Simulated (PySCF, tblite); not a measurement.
# C5H14GeSi2: geometry, infrared bands and NMR shifts

Wanted: the infrared bands and NMR shifts of C5H14GeSi2 (`C=CC[Si@@H](C=C)[SiH2][GeH3]`), by calculation.

Programs: tblite 0.8.0 and PySCF 2.14.0, with density-fitted response routines of our own. Each step states its level of theory. These are calculated values for one molecule in the gas phase, unless marked as measured. Atoms count from 0, in the outputs and in this text.

## (1) Starting geometry

22 atoms, charge 0, multiplicity 1; geometry from: force field or distance geometry start.

Bonds of the start (Å): C0–C1 1.34, C1–C2 1.48, C2–Si3 1.88, Si3–C4 1.85, C4–C5 1.34, Si3–Si6 2.24, Si6–Ge7 2.32, C0–H8 1.09, C0–H9 1.09, C1–H10 1.09, C2–H11 1.12, C2–H12 1.10, Si3–H13 1.46, C4–H14 1.08, C5–H15 1.10, C5–H16 1.08, Si6–H17 1.48, Si6–H18 1.47, Ge7–H19 1.55, Ge7–H20 1.55, Ge7–H21 1.54.

## (2) Optimising the geometry with GFN2-xTB

Job settings and geometry (Å):

```
{"job": {"kind": "relax", "xc": "GFN2-xTB", "basis": "xTB"}, "charge": 0, "multiplicity": 1}
C     -1.615700    -0.806800     1.447300
C     -1.231300    -1.453800     0.343400
C     -1.327500    -0.859300    -1.014000
Si    -0.003800     0.438900    -1.326800
C     -0.235700     1.892200    -0.205200
C     -1.350800     2.627400    -0.268700
Si     2.025900    -0.443000    -0.987900
Ge     2.366500    -0.803800     1.280500
H     -1.535500    -1.278500     2.423000
H     -2.042000     0.196100     1.387400
H     -0.845800    -2.471200     0.450700
H     -2.342800    -0.402100    -1.157900
H     -1.214500    -1.655600    -1.764700
H     -0.089500     0.876700    -2.718700
H      0.549700     2.164900     0.488100
H     -1.464900     3.484700     0.403200
H     -2.144800     2.387200    -0.955000
H      2.139800    -1.721700    -1.715500
H      3.039100     0.502700    -1.465900
H      1.420400    -1.928100     1.782600
H      2.062700     0.506200     2.057500
H      3.829700    -1.233800     1.515700
```

Launch:

```sh
$ OMP_NUM_THREADS=1 python probes_run.py task.json out
```

The driver reads the jobs from task.json and runs them one after another.

The program printed:

```text
step      E/eV     max force
  0    -628.99042    1.338
  1    -629.08130    0.986
  2    -629.14248    0.610
  3    -629.19186    0.534
  4    -629.23712    0.461
  5    -629.25939    0.406
  6    -629.28374    0.371
  7    -629.30124    0.319
  8    -629.31932    0.338
  9    -629.33124    0.244
 10    -629.33864    0.193
 11    -629.34297    0.203
 12    -629.34731    0.172
 13    -629.35196    0.222
 14    -629.35619    0.217
 15    -629.35915    0.130
 16    -629.36074    0.068
 17    -629.36154    0.059
 18    -629.36223    0.072
 19    -629.36305    0.076
 20    -629.36395    0.076
 21    -629.36484    0.065
 22    -629.36569    0.067
 23    -629.36661    0.073
 24    -629.36769    0.073
 25    -629.36884    0.064
 26    -629.36989    0.063
 27    -629.37078    0.056
 28    -629.37163    0.071
 29    -629.37259    0.074
 30    -629.37366    0.066
 31    -629.37476    0.070
 32    -629.37594    0.081
 33    -629.37733    0.084
 34    -629.37887    0.095
 35    -629.38019    0.086
 36    -629.38112    0.070
 37    -629.38179    0.060
 38    -629.38237    0.066
 39    -629.38282    0.055
 40    -629.38313    0.037
 41    -629.38339    0.043
 42    -629.38371    0.062
 43    -629.38412    0.067
 44    -629.38451    0.048
 45    -629.38482    0.040
 46    -629.38507    0.041
 47    -629.38534    0.057
 48    -629.38566    0.067
 49    -629.38599    0.056
 50    -629.38630    0.051
 51    -629.38659    0.047
 52    -629.38694    0.055
 53    -629.38733    0.054
 54    -629.38772    0.053
 55    -629.38809    0.053
 56    -629.38849    0.060
 57    -629.38894    0.055
 58    -629.38941    0.058
 59    -629.38986    0.053
 60    -629.39024    0.054
 61    -629.39060    0.061
 62    -629.39102    0.073
 63    -629.39156    0.080
 64    -629.39215    0.076
 65    -629.39263    0.067
 66    -629.39303    0.072
 67    -629.39341    0.066
 68    -629.39399    0.060
 69    -629.39434    0.058
 70    -629.39464    0.037
 71    -629.39479    0.033
 72    -629.39495    0.050
 73    -629.39515    0.053
 74    -629.39533    0.035
 75    -629.39543    0.023
 76    -629.39551    0.027
 77    -629.39561    0.038
 78    -629.39577    0.051
 79    -629.39597    0.046
 80    -629.39616    0.027
 81    -629.39630    0.028
 82    -629.39645    0.034
 83    -629.39667    0.049
 84    -629.39693    0.047
 85    -629.39714    0.045
 86    -629.39729    0.026
 87    -629.39741    0.032
 88    -629.39759    0.039
 89    -629.39776    0.034
 90    -629.39795    0.028
 91    -629.39809    0.032
 92    -629.39824    0.032
 93    -629.39839    0.029
 94    -629.39858    0.032
 95    -629.39880    0.033
 96    -629.39904    0.032
 97    -629.39929    0.029
 98    -629.39951    0.031
 99    -629.39969    0.029
100    -629.39983    0.029
101    -629.39996    0.028
102    -629.40008    0.030
103    -629.40022    0.025
104    -629.40039    0.021
105    -629.40051    0.033
106    -629.40064    0.024
107    -629.40075    0.026
108    -629.40084    0.019
109    -629.40093    0.026
110    -629.40103    0.027
111    -629.40114    0.031
112    -629.40125    0.029
113    -629.40135    0.028
114    -629.40145    0.028
115    -629.40156    0.028
116    -629.40170    0.035
117    -629.40186    0.044
118    -629.40203    0.044
119    -629.40222    0.044
120    -629.40245    0.034
121    -629.40275    0.045
122    -629.40307    0.055
123    -629.40343    0.045
124    -629.40374    0.042
125    -629.40399    0.059
126    -629.40420    0.076
127    -629.40455    0.059
128    -629.40498    0.038
129    -629.40521    0.031
130    -629.40537    0.031
131    -629.40552    0.029
132    -629.40571    0.029
133    -629.40594    0.032
134    -629.40614    0.035
135    -629.40632    0.032
136    -629.40648    0.032
137    -629.40671    0.037
138    -629.40701    0.040
139    -629.40727    0.036
140    -629.40748    0.037
141    -629.40768    0.036
142    -629.40789    0.036
143    -629.40803    0.042
144    -629.40828    0.046
145    -629.40848    0.033
146    -629.40889    0.033
147    -629.40920    0.038
148    -629.40958    0.058
149    -629.40985    0.044
150    -629.41009    0.040
151    -629.41033    0.031
152    -629.41063    0.040
153    -629.41100    0.047
154    -629.41135    0.050
155    -629.41179    0.044
156    -629.41209    0.042
157    -629.41256    0.056
158    -629.41301    0.056
159    -629.41367    0.068
160    -629.41441    0.065
161    -629.41040    0.325
162    -629.41546    0.093
163    -629.41604    0.062
164    -629.41702    0.081
165    -629.41764    0.061
166    -629.41860    0.037
167    -629.41879    0.056
168    -629.41900    0.061
169    -629.41914    0.045
170    -629.41931    0.029
171    -629.41949    0.027
172    -629.41966    0.035
173    -629.42011    0.047
174    -629.42071    0.066
175    -629.42137    0.057
176    -629.42188    0.051
177    -629.42223    0.048
178    -629.42259    0.058
179    -629.42292    0.050
180    -629.42342    0.091
181    -629.42405    0.061
182    -629.42539    0.059
183    -629.42594    0.064
184    -629.42679    0.049
185    -629.42731    0.046
186    -629.42782    0.055
187    -629.42838    0.064
188    -629.42886    0.061
189    -629.42925    0.048
190    -629.42953    0.044
191    -629.42984    0.046
192    -629.43021    0.046
193    -629.43055    0.037
194    -629.43084    0.033
195    -629.43102    0.034
196    -629.43116    0.031
197    -629.43127    0.023
198    -629.43144    0.027
199    -629.43158    0.028
200    -629.43173    0.031
201    -629.43186    0.030
202    -629.43201    0.027
203    -629.43217    0.027
204    -629.43230    0.025
205    -629.43241    0.025
206    -629.43251    0.026
207    -629.43264    0.036
208    -629.43281    0.043
209    -629.43300    0.043
210    -629.43322    0.045
211    -629.43347    0.041
212    -629.43374    0.039
213    -629.43403    0.047
214    -629.43429    0.037
215    -629.43452    0.031
216    -629.43469    0.039
217    -629.43485    0.042
218    -629.43501    0.060
219    -629.43521    0.043
220    -629.43543    0.036
221    -629.43566    0.041
222    -629.43581    0.039
223    -629.43593    0.030
224    -629.43602    0.024
225    -629.43610    0.022
226    -629.43616    0.023
227    -629.43620    0.024
228    -629.43624    0.019
229    -629.43628    0.013
230    -629.43632    0.012
231    -629.43636    0.015
232    -629.43639    0.012
233    -629.43642    0.013
234    -629.43644    0.010
235    -629.43646    0.013
236    -629.43648    0.011
237    -629.43650    0.010
238    -629.43652    0.012
239    -629.43653    0.013
240    -629.43655    0.014
241    -629.43658    0.014
242    -629.43660    0.012
243    -629.43663    0.018
244    -629.43666    0.018
245    -629.43670    0.019
246    -629.43674    0.017
247    -629.43678    0.019
248    -629.43683    0.017
249    -629.43687    0.016
250    -629.43690    0.011
251    -629.43692    0.009
```

Step by step: (not every step is listed)

```csv
step,energy from step 0 (eV),largest force (eV/Å)
0,0.0000,1.3379
1,-0.0909,0.9855
2,-0.1521,0.6097
3,-0.2014,0.5337
4,-0.2467,0.4610
5,-0.2690,0.4061
6,-0.2933,0.3708
7,-0.3108,0.3187
8,-0.3289,0.3378
31,-0.3843,0.0703
54,-0.3973,0.0526
77,-0.4052,0.0381
100,-0.4094,0.0295
123,-0.4130,0.0448
146,-0.4185,0.0326
169,-0.4287,0.0450
192,-0.4398,0.0463
215,-0.4441,0.0305
238,-0.4461,0.0124
246,-0.4463,0.0175
247,-0.4464,0.0194
248,-0.4464,0.0169
249,-0.4465,0.0163
250,-0.4465,0.0114
251,-0.4465,0.0094
```

Close pairs (by a distance rule), those that changed most:

```csv
bond,before (Å),after (Å),change (Å)
Si3–Si6,2.239,2.329,+0.091
Ge7–H20,1.553,1.502,-0.051
Ge7–H19,1.553,1.503,-0.050
C2–Si3,1.880,1.926,+0.046
Ge7–H21,1.543,1.505,-0.038
Si3–C4,1.850,1.886,+0.036
C2–H11,1.123,1.090,-0.033
Si6–Ge7,2.322,2.344,+0.022
```

The end geometry stands in the next job.

## (3) Harmonic vibrations with GFN2-xTB

Job settings and geometry (Å):

```
{"job": {"kind": "ir", "xc": "GFN2-xTB", "basis": "xTB"}, "charge": 0, "multiplicity": 1}
C     -1.748848    -1.225372     1.596985
C     -1.140094    -1.522071     0.461992
C     -1.497486    -0.966003    -0.867676
Si    -0.250796     0.413083    -1.370997
C     -0.574652     1.875136    -0.223760
C     -0.708911     3.134712    -0.607931
Si     1.923607    -0.359913    -1.053859
Ge     2.390142    -0.770027     1.206032
H     -1.432144    -1.637747     2.539808
H     -2.599477    -0.562998     1.624471
H     -0.290722    -2.198414     0.469070
H     -2.508614    -0.559157    -0.846204
H     -1.471530    -1.756594    -1.618105
H     -0.586176     0.813869    -2.749956
H     -0.629835     1.652837     0.837034
H     -0.876991     3.944429     0.086298
H     -0.661767     3.414164    -1.648357
H      2.177791    -1.606703    -1.792641
H      2.930160     0.585638    -1.555673
H      2.203779    -2.188464     1.667609
H      1.550927     0.004847     2.181658
H      3.791227    -0.465867     1.663351
```

The program printed:

```text
mode    cm-1     km/mol
  1      16.2      0.14
  2      29.6      0.10
  3      43.4      0.14
  4      61.2      0.29
  5      75.0      0.44
  6      96.8      0.42
  7     113.7      0.61
  8     148.7      4.52
  9     155.5      1.06
 10     250.3      0.81
 11     314.2     19.63
 12     327.0     34.41
 13     343.3     14.16
 14     386.8     19.90
 15     392.6      2.62
 16     409.5      1.74
 17     445.3      5.46
 18     491.5      4.88
 19     565.0      8.77
 20     576.9    582.30
 21     593.4     10.12
 22     623.4    118.78
 23     634.2    244.27
 24     690.9      4.76
 25     753.6     85.73
 26     792.1    117.71
 27     795.9    447.13
 28     845.1    231.52
 29     882.1      9.06
 30     895.9    136.32
 31     901.0    115.34
 32     916.4     18.82
 33     953.8     14.44
 34    1004.2      8.22
 35    1018.9     14.72
 36    1027.5      8.91
 37    1050.3     26.18
 38    1179.2     32.14
 39    1197.7      5.24
 40    1269.5      0.10
 41    1291.6      8.19
 42    1410.1      5.24
 43    1419.4      1.31
 44    1467.6      1.84
 45    1663.5      9.56
 46    1705.8     27.83
 47    1905.5    244.27
 48    1992.0    483.96
 49    2004.8    471.94
 50    2140.2    349.13
 51    2168.5    347.21
 52    2185.8    330.69
 53    2976.0     25.80
 54    2987.2     14.38
 55    3007.4     79.38
 56    3011.3     28.13
 57    3071.6     40.01
 58    3092.5     19.89
 59    3098.1     38.55
 60    3121.6     41.56
```

Which atoms move in the most intense modes:

```csv
cm⁻¹,km/mol,atoms
577,582.3,"H13 60 %, H17 12 %"
634,244.3,"H18 31 %, H17 29 %, H13 15 %"
796,447.1,"H17 28 %, H18 27 %"
1992,484.0,"H21 54 %, H19 39 %"
2005,471.9,"H20 68 %, H19 27 %"
2140,349.1,H13 97 %
2168,347.2,H17 96 %
2186,330.7,H18 96 %
```

## (4) Nuclear shieldings: PBE0/pcSseg-1

The job, as its differences from that of step 3:

```diff
@@ -1,2 +1,2 @@
-{"job": {"kind": "ir", "xc": "GFN2-xTB", "basis": "xTB"}, "charge": 0, "multiplicity": 1}
+{"job": {"kind": "nmr", "xc": "PBE0", "basis": "pcSseg-1"}, "charge": 0, "multiplicity": 1}
 C     -1.748848    -1.225372     1.596985
```

With the program's defaults for keys left out, this is: GIAO PBE0/pcSseg-1 NMR shielding, non-relativistic, gas phase.

The program printed:

```text
coarse grid: 80752 points
cycle   1  E = -2853.7942317889  dE = -1.516e-01  |g| = 9.221e-01  |ddm| = 4.259e+00
cycle   2  E = -2853.7745844311  dE =  1.965e-02  |g| = 9.082e-01  |ddm| = 1.044e+00
cycle   3  E = -2853.8775665473  dE = -1.030e-01  |g| = 8.446e-02  |ddm| = 6.813e-01
cycle   4  E = -2853.8785556743  dE = -9.891e-04  |g| = 4.308e-02  |ddm| = 1.101e-01
cycle   5  E = -2853.8790348628  dE = -4.792e-04  |g| = 7.744e-03  |ddm| = 3.963e-02
cycle   6  E = -2853.8790503061  dE = -1.544e-05  |g| = 1.567e-03  |ddm| = 9.710e-03
cycle   7  E = -2853.8790509395  dE = -6.334e-07  |g| = 7.164e-04  |ddm| = 2.599e-03
final grid: 168144 points
cycle   8  E = -2853.8789851476  dE =  1.340e-07  |g| = 1.186e-03  |ddm| = 3.497e-03
cycle   9  E = -2853.8789843909  dE =  7.567e-07  |g| = 2.071e-03  |ddm| = 2.921e-03
cycle  10  E = -2853.8789855150  dE = -1.124e-06  |g| = 1.308e-04  |ddm| = 1.828e-03
cycle  11  E = -2853.8789855193  dE = -4.349e-09  |g| = 1.333e-05  |ddm| = 1.298e-04
cycle  12  E = -2853.8789855194  dE = -3.229e-11  |g| = 5.810e-06  |ddm| = 2.074e-05
converged SCF energy = -2853.8789855194

GIAO shielding tensors (ppm)
atom      isotropic    diamagn.    paramagn.     s11        s22        s33       span
  0 C       65.088     255.081    -189.993    -47.469     85.003    157.732    205.201
  1 C       42.629     260.284    -217.655    -77.628     44.948    160.567    238.194
  2 C      160.835     253.661     -92.827    147.472    156.980    178.051     30.579
  3 Si     391.742     881.908    -490.166    362.949    394.268    418.009     55.060
  4 C       47.089     263.878    -216.789    -76.206     34.110    183.362    259.568
  5 C       44.224     252.342    -208.118    -81.551     50.418    163.805    245.356
  6 Si     474.236     881.708    -407.472    463.964    476.356    482.390     18.426
  7 Ge    1700.204    2759.035   -1058.830   1660.494   1698.713   1741.405     80.911
  8 H       26.409      31.166      -4.756     22.817     25.605     30.806      7.988
  9 H       26.288      32.235      -5.948     22.466     25.634     30.762      8.296
 10 H       25.588      34.519      -8.931     22.329     25.930     28.505      6.176
 11 H       29.666      32.065      -2.399     26.081     27.900     35.018      8.937
 12 H       29.836      30.962      -1.126     26.504     27.205     35.797      9.293
 13 H       27.065      30.851      -3.787     24.291     24.573     32.329      8.038
 14 H       24.945      35.816     -10.871     21.251     24.531     29.054      7.803
 15 H       25.271      29.454      -4.183     21.549     24.518     29.748      8.198
 16 H       25.445      30.506      -5.062     21.336     24.535     30.463      9.126
 17 H       28.209      29.522      -1.313     24.497     25.623     34.507     10.010
 18 H       28.333      29.386      -1.053     24.154     25.879     34.967     10.813
 19 H       28.494      30.816      -2.322     21.919     23.432     40.130     18.212
 20 H       28.448      32.113      -3.665     21.312     24.669     39.364     18.053
 21 H       28.401      29.644      -1.243     21.356     22.205     41.643     20.288
```

Run time: 1.9 min. Hardware: 1 thread of Arm Neoverse N1, shared host; peak memory 1.2 GiB.

The references, computed at this level on geometries of the same kind, shield at (ppm): 1H TMS 31.72, 13C TMS 186.9, 29Si TMS 349.2, 73Ge GeMe4 1331. Their shielding less the atom's gives the shift. The references are single molecules in the gas phase. Atoms listed in one row are averaged.

```csv
atoms,environment,σ (ppm),δ (ppm)
C1,alkene CH,42.6,144.3
C5,terminal =CH2 carbon,44.2,142.7
C4,alkene CH,47.1,139.8
C0,terminal =CH2 carbon,65.1,121.8
C2,allylic sp3 CH2 bonded to Si,160.8,26.1
H14,hydrogen on an alkene CH,24.95,6.77
H15,hydrogen on a terminal =CH2 carbon,25.27,6.45
H16,hydrogen on a terminal =CH2 carbon,25.44,6.27
H10,hydrogen on an alkene CH,25.59,6.13
H9,hydrogen on a terminal =CH2 carbon,26.29,5.43
H8,hydrogen on a terminal =CH2 carbon,26.41,5.31
H13,"hydrogen on a silicon bonded to 2 C, Si",27.06,4.65
H17,"hydrogen on a silicon bonded to Ge, Si",28.21,3.51
H18,"hydrogen on a silicon bonded to Ge, Si",28.33,3.38
"H19, H20, H21",hydrogen on a germanium bonded to Si,28.45,3.27
H11,hydrogen on an allylic sp3 CH2 bonded to Si,29.67,2.05
H12,hydrogen on an allylic sp3 CH2 bonded to Si,29.84,1.88
Si3,"silicon bonded to 2 C, Si, H",391.7,-42.6
Si6,"silicon bonded to Ge, Si, 2 H",474.2,-125.1
Ge7,"germanium bonded to Si, 3 H",1700,-369
```

The run also stored atomic charges by several schemes (e):

```csv
atoms,Mulliken,IAO,Hirshfeld,ESP fit
C0,-0.14,-0.34,-0.11,-0.55
C1,-0.29,-0.12,-0.04,0.02
C2,-0.45,-0.52,-0.15,-0.46
Si3,0.51,0.64,0.28,0.37
C4,-0.48,-0.41,-0.14,-0.19
C5,-0.14,-0.28,-0.08,-0.40
Si6,0.21,0.15,0.15,0.07
Ge7,-0.19,0.18,0.19,0.13
```

Mayer bond orders: C0–C1 1.97, C1–C2 1.04, C2–Si3 0.88, Si3–C4 0.88, C4–C5 2.00, Si3–Si6 0.91, Si6–Ge7 0.88.

## (5) Results

```
                                                              quantity                                                                       value
                             strongest single infrared mode (GFN2-xTB)                                                        577 cm⁻¹, 582 km/mol
                                          zero-point energy (GFN2-xTB)                                                               98.6 kcal/mol
                                13C shifts against TMS (PBE0/pcSseg-1)                                        144.3, 142.7, 139.8, 121.8, 26.1 ppm
1H shifts against TMS (PBE0/pcSseg-1, means over atoms taken as alike)  6.77, 6.45, 6.27, 6.13, 5.43, 5.31, 4.65, 3.51, 3.38, 3.27, 2.05, 1.88 ppm
                               29Si shifts against TMS (PBE0/pcSseg-1)                                                           -42.6, -125.1 ppm
                             73Ge shifts against GeMe4 (PBE0/pcSseg-1)                                                                    -369 ppm
```

In words: Over 251 steps the energy fell by 0.447 eV; of the close pairs, Si3–Si6 changed most, 2.239 to 2.329 Å. No mode is imaginary among the 60: a minimum at this level. The strongest single mode, at 577 cm⁻¹, moves mainly H13. GFN2-xTB is a fitted tight-binding method: band positions and strengths are rough. Its intensities can rank the bands wrongly. At PBE0/pcSseg-1: The largest span, 260 ppm, is at C4, where the paramagnetic term is -217 ppm. Spin-orbit coupling is left out, which matters for shieldings and couplings at and beside the heavy atoms.
